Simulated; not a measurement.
This script for a polarisability from point charges of BH4O2Sb, SMILES O[B](O)[SbH2] with the program's Python interface holds a mistake.

`field_bh4o2sb.py`
```python
"""Dipole of BH4O2Sb in the field of point charges."""

from dataclasses import dataclass
import logging
import sys

import dft as az
from ase import Atoms
import numpy as np

logging.basicConfig(stream=sys.stdout, format="%(levelname)s %(message)s")
logger = logging.getLogger("dft_job")
logger.setLevel(logging.INFO)


@dataclass(frozen=True)
class Settings:
    basis: str = "def2-SVPD"
    xc: str = "CAM-B3LYP"


opts = Settings()

atoms = Atoms(["O", "B", "O", "Sb", "H", "H", "H", "H"], positions=[
    (0.5399, 1.2588, -0.8568),
    (0.0223, 0.4771, 0.2425),
    (0.3574, 0.8294, 1.5998),
    (-1.1645, -1.3084, -0.1561),
    (-0.2179, 1.9745, -1.009),
    (1.2379, 0.3586, 1.7755),
    (-0.8253, -1.2688, -1.8654),
    (0.1422, -2.3782, 0.2137),
])
system = az.Crystal.molecule_from_ase(atoms)

calc = (
    system.calculation()
    .basis(gaussian=opts.basis)  # atom-centred Gaussian functions
    .functional(opts.xc)
      # minus the gradient of the free energy
)
# charges +q and -q at -R and +R make a nearly even field 2 k q / R^2 at the centre
centre = np.mean([site.position_ang for site in system.cartesian_sites], axis=0)
field = 2 * 14.399645 * 4.0 / 30.0 ** 2


def dipole(axis, sign):
    arm = 30.0 * np.eye(3)[axis]
    pair = [{"charge": sign * 4.0, "position_ang": (centre - arm).tolist()}, {"charge": -sign * 4.0, "position_ang": (centre + arm).tolist()}]
    deck = calc.input().set(az.key.basis.gaussian.point_charges, pair)
    return np.array(az.Session.from_dict(deck).plan().execute().report["charge_distribution"]["dipole_moment_e_ang"])


logger.info(f"field {field:.4f} V/A")
alpha = np.array([(dipole(axis, 1) - dipole(axis, -1)) / (2 * field) * 14.399645 for axis in range(3)])
logger.info("polarisability tensor (A^3)")
print(np.array2string(alpha, precision=3, suppress_small=True))
logger.info(f"mean {np.trace(alpha) / 3:.3f} A^3 = {np.trace(alpha) / 3 / 0.14818471:.2f} bohr^3")
```

```console
$ python field_bh4o2sb.py
INFO field 0.1280 V/A
Traceback (most recent call last):
  File "field_bh4o2sb.py", line 55, in <module>
    alpha = np.array([(dipole(axis, 1) - dipole(axis, -1)) / (2 * field) * 14.399645 for axis in range(3)])
                       ~~~~~~^^^^^^^^^
  File "field_bh4o2sb.py", line 51, in dipole
    return np.array(az.Session.from_dict(deck).plan().execute().report["charge_distribution"]["dipole_moment_e_ang"])
                    ~~~~~~~~~~~~~~~~~~~~~~~~~~~~~~~~~~~~~~~~~~~~~~~~~~^^^^^^^^^^^^^^^^^^^^^^^
KeyError: 'charge_distribution'
$ echo $?
1
```

Find the fault and give the corrected script.

The fault: the script reads a product that it never asked for. The change:

```diff
--- before
+++ after
@@ -39,3 +39,3 @@
     .functional(opts.xc)
-      # minus the gradient of the free energy
+    .forces()  # minus the gradient of the free energy
 )
```

With that change:

```console
$ python field_bh4o2sb.py
INFO field 0.1280 V/A
INFO polarisability tensor (A^3)
[[ 9.834  1.     0.469]
 [ 0.992 11.203  0.096]
 [ 0.473  0.115 10.031]]
INFO mean 10.356 A^3 = 69.89 bohr^3
```

Reading the output:
- The geometry is a force-field or estimated start, not a minimum of this method, and the basis set is short of its limit. The field of two point charges is only nearly even.
- def2 sets replace the cores of elements past krypton by effective core potentials.
- Hardware and time: 51 s on 1 thread of Arm Neoverse V1, on a shared host, peak memory 0.44 GiB.
